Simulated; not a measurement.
# Sn (Sn (100), 4 layers): how the settings move a single-point run

Aim: see which settings change the result for Sn (Sn (100), 4 layers), by how much, and at what cost.

Method: reference: DFT, PBE, all-electron LAPW, scalar-relativistic.

## 1. The system as given

Symmetry: Pmma, No. 51, orthorhombic system. The conventional cell has a = 4.706 Å, b = 4.706 Å, c = 16.007 Å, α = 90.00°, β = 90.00°, γ = 90.00°. Sn (site symmetry mm2) has 2 Sn at 2.87 Å as nearest neighbours. Sn (site symmetry mm2) has 4 Sn at 2.87 to 2.91 Å as nearest neighbours.

As a file:

```cif
data_structure
_symmetry_space_group_name_H-M 'P 1'
_symmetry_Int_Tables_number 1
_cell_length_a 4.7065
_cell_length_b 4.7065
_cell_length_c 16.0067
_cell_angle_alpha 90.000
_cell_angle_beta 90.000
_cell_angle_gamma 90.000
_cell_volume 354.56
loop_
_atom_site_label
_atom_site_type_symbol
_atom_site_fract_x
_atom_site_fract_y
_atom_site_fract_z
_atom_site_occupancy
Sn1 Sn 0.00000 0.25000 0.34361 1
Sn2 Sn 0.50000 0.25000 0.44628 1
Sn3 Sn 0.50000 0.75000 0.55372 1
Sn4 Sn 0.00000 0.75000 0.65639 1
```

## 2. The reference run

The input, input.yaml:

```yaml
crystal:
  lattice:
    - [4.7064645918, 0.0, 0.0]
    - [0.0, 4.7064645918, 0.0]
    - [0.0, 0.0, 16.0067]
  atoms:
    - { symbol: Sn, position: [0.0, 0.25, 0.3436055975] }
    - { symbol: Sn, position: [0.5, 0.25, 0.446275093] }
    - { symbol: Sn, position: [0.5, 0.75, 0.553724904] }
    - { symbol: Sn, position: [0.0, 0.75, 0.6563944025] }
kpoints:
  mp_grid: { grid: [7, 7, 1] }
scf:
  occupations: { method: fermi_dirac, width: 0.02 }
hamiltonian:
  xc: pbe
  pseudopotentials: { kind: all_electron, lapw: { basis_error: 0.001 } }
output:
  forces: true
  stress: true
  eigenvalues: true
efield:
  axis: 3
  amplitude: 0
  dipole_correction: true
```

Started as:

```
dft run input.yaml --threads 2 --pin off --max-ram 4096MiB --backend cpu --events-out ev --progress --plain --runs-dir out
```

Excerpt of the output:

```text
[...]
Basis set: ecut = 241.36301506628655 eV, 3021 PW (Γ), exchange–correlation at level 2
[...]
k-points: 16 of 49
[...]
SCF iter   1: F=—  HF=-672355.798592 eV  |F-HF|=—  |Δ(HF+E_count)|=         —  Δρ=1.18e-2  dr2=1.54e0  ethr=1.75e-3  p=-0.000 e·Å  D=-1.60e-12 V/Å  ΔV_dip=0.00 eV  dr2_dipole=1.82e-15  V_vac-E_F(+/−)=5.02/5.02 eV  ⟨swp⟩=2.1  Hψ=5419  notcnv=0
[...]
preconditioner: auto → LDOS  [metal: Δε(μ)=0.037 eV  Ē_g=7.216 eV  σ=0.020 eV  W_gap=0.39  n_scr=66 (ndim 8)  ℏωp=7.9 eV  f_vac=0.524  D(μ)=4.81/eV (n_scr^D=26)  β→1.0]
SCF iter   2: F=—  HF=-672355.481752 eV  |F-HF|=—  |Δ(HF+E_count)|=   3.17e-1  Δρ=3.55e-3  dr2=1.92e-1  ethr=1.75e-3  p=0.000 e·Å  D=9.66e-10 V/Å  ΔV_dip=-0.00 eV  dr2_dipole=4.40e-16  V_vac-E_F(+/−)=4.68/4.68 eV  ⟨swp⟩=3.0  Hψ=2619  notcnv=0
[...]
SCF iter   8: F=—  HF=-672355.476713 eV  |F-HF|=—  |Δ(HF+E_count)|=   2.09e-5  Δρ=1.16e-5  dr2=5.92e-7  ethr=5.93e-9  p=0.000 e·Å  D=6.35e-10 V/Å  ΔV_dip=-0.00 eV  dr2_dipole=1.84e-19  V_vac-E_F(+/−)=4.46/4.46 eV  ⟨swp⟩=3.1  Hψ=2501  notcnv=0
SCF iter   9: F=-672355.476716 eV  HF=-672355.476716 eV  |F-HF|=1.15e-7  |Δ(HF+E_count)|=   3.41e-6  Δρ=2.54e-6  dr2=2.44e-8  ethr=6.72e-10  p=0.000 e·Å  D=6.35e-10 V/Å  ΔV_dip=-0.00 eV  dr2_dipole=4.02e-20  V_vac-E_F(+/−)=4.46/4.46 eV  ⟨swp⟩=3.5  Hψ=2512  not
[...]
SCF converged after 9 iterations
Free energy (F): -672355.476716 eV
[...]
E sigma→0 (E₀):  -672355.473767 eV
[...]
Fermi energy:    1.072985 eV
Dipole field:    D = 0.000000 V/Å  (p = 0.000000 e·Å, saw-weighted, corrected)
[...]
  P = ⅓ Tr σ = -0.2677 GPa (-2.677 kbar)
[...]
```

Wall time 54 s (2 threads of Arm Neoverse V2, shared host); peak memory 0.66 GiB.

## 3. Changed: dispersion d3bjatm

Changes to input.yaml since step 2:

```diff
@@ -17,2 +17,3 @@
   pseudopotentials: { kind: all_electron, lapw: { basis_error: 0.001 } }
+  dispersion: d3bjatm
 output:
```

Started as:

```
dft run input.yaml --threads 2 --pin off --max-ram 4096MiB --backend cpu --events-out ev --progress --plain --runs-dir out
```

Output, cut to the lines that bear on the results:

```text
LAPW: plane waves up to 7.959 Å⁻¹, error target 1.0e-3 eV per atom; small_component_spin mean_spin; Sn in spheres of 1.435 Å, 22 of its electrons in bands, Dirac shells []
[...]
Pseudopotentials: kind: all_electron
Pseudopotential: Sn, LAPW, valence charge 22, Koelling and Harmon's equation, gaussian nucleus
Functional definition: PBE
[...]
Crystal: 4 atoms, lattice volume = 354.561 Å³
Basis set: ecut = 241.36301506628655 eV, 3021 PW (Γ), exchange–correlation at level 2
Bands: 53, of which v1, the nominal top of the filled ones, is band 44 counted from 1 (43 counted from 0)
Symmetry: 4 space group operations
k-points: 16 of 49
[...]
SCF iter   1: F=—  HF=-672356.630143 eV  |F-HF|=—  |Δ(HF+E_count)|=         —  Δρ=1.18e-2  dr2=1.54e0  ethr=1.75e-3  p=-0.000 e·Å  D=-1.60e-12 V/Å  ΔV_dip=0.00 eV  dr2_dipole=1.82e-15  V_vac-E_F(+/−)=5.02/5.02 eV  ⟨swp⟩=2.1  Hψ=5419  notcnv=0
[...]
the basis was enlarged: its passes take 489.3 KiB over the memory plan, 2 of 2 planned eigensolver slots
[...]
SCF iter   9: F=-672356.308267 eV  HF=-672356.308267 eV  |F-HF|=1.15e-7  |Δ(HF+E_count)|=   3.41e-6  Δρ=2.54e-6  dr2=2.44e-8  ethr=6.72e-10  p=0.000 e·Å  D=6.35e-10 V/Å  ΔV_dip=-0.00 eV  dr2_dipole=4.02e-20  V_vac-E_F(+/−)=4.46/4.46 eV  ⟨swp⟩=3.5  Hψ=2512  notcnv=0
WARN: efield: at this solve's end the planar-averaged density reaches 8.88e-5 e/Å³ inside the ramp window [0.8875, 0.1125] (bound 1e-5 e/Å³); the window's nearer edge stands 3.70 Å from this solve's nearest atom along the axis. Its work functions, free energy, forces, stress, dipole, [...]
SCF converged after 9 iterations
Free energy (F): -672356.308267 eV
[...]
E sigma→0 (E₀):  -672356.305318 eV
Entropy (-TS):   -0.005899 eV (-1.475 meV/atom)
Fermi energy:    1.072985 eV
Dipole field:    D = 0.000000 V/Å  (p = 0.000000 e·Å, saw-weighted, corrected)
Work function:   Φ+ = 4.4652 eV   Φ− = 4.4655 eV
Levels:          The Fermi level and band energies are counted from a zero that moves with the ramp; work functions are not
Vacuum region:   at the solve's end the planar-averaged density reaches 8.88e-5 e/Å³ inside the ramp window [0.8875, 0.1125] (bound 1e-5 e/Å³)
[...]
--- Forces (eV/Å), atoms counted from 1 ---
  atom   1  Sn     0.00000000     0.00000000     0.08595828
  atom   2  Sn     0.00000000     0.00000000     0.03553755
  atom   3  Sn     0.00000000     0.00000000    -0.03553737
  atom   4  Sn     0.00000000     0.00000000    -0.08595846
[...]
--- Stress (GPa, compression-positive) ---
       -0.549122       0.000000       0.000000
        0.000000      -1.094425       0.000000
        0.000000       0.000000      -0.232021
  P = ⅓ Tr σ = -0.6252 GPa (-6.252 kbar)
--- Band table (eV; the first three rows and the last of 16) ---
[...]
```

Wall time 58 s (2 threads of Arm Neoverse V2, shared host); peak memory 0.66 GiB.

The energy moves by -207.9 meV/atom, nearly all of it the dispersion term itself (-207.9 meV/atom); that offset belongs to the model and is no gain or loss of stability; the largest force goes from 0.01 to 0.09 eV/Å.

## 4. Comparison

| run | ending | energy change | gap (eV) | force (eV/Å) | cycles | time |
| --- | --- | --- | --- | --- | --- | --- |
| reference | converged | 0 | 0.00 | 0.01 | 9 | 54 s |
| 1: dispersion d3bjatm | converged | -207.9 meV/atom (offset of the dispersion model) | 0.00 | 0.09 | 9 | 58 s |

Residual by cycle in the longest SCF loop of each run; runs are numbered as in the table. The quantity is the density residual dr2, in eV.

| cycle | reference | run 1 |
| --- | --- | --- |
| 1 | 1.54 | 1.54 |
| 2 | 0.192 | 0.192 |
| 3 | 0.0291 | 0.0291 |
| 4 | 0.0053 | 0.0053 |
| 5 | 4.4e-4 | 4.4e-4 |
| 6 | 3.4e-5 | 3.4e-5 |
| 7 | 5.2e-6 | 5.2e-6 |
| 8 | 5.9e-7 | 5.9e-7 |
| 9 | 2.4e-8 | 2.4e-8 |

What this shows: The energy moves by -207.9 meV/atom, nearly all of it the dispersion term itself (-207.9 meV/atom); that offset belongs to the model and is no gain or loss of stability; the largest force goes from 0.01 to 0.09 eV/Å.
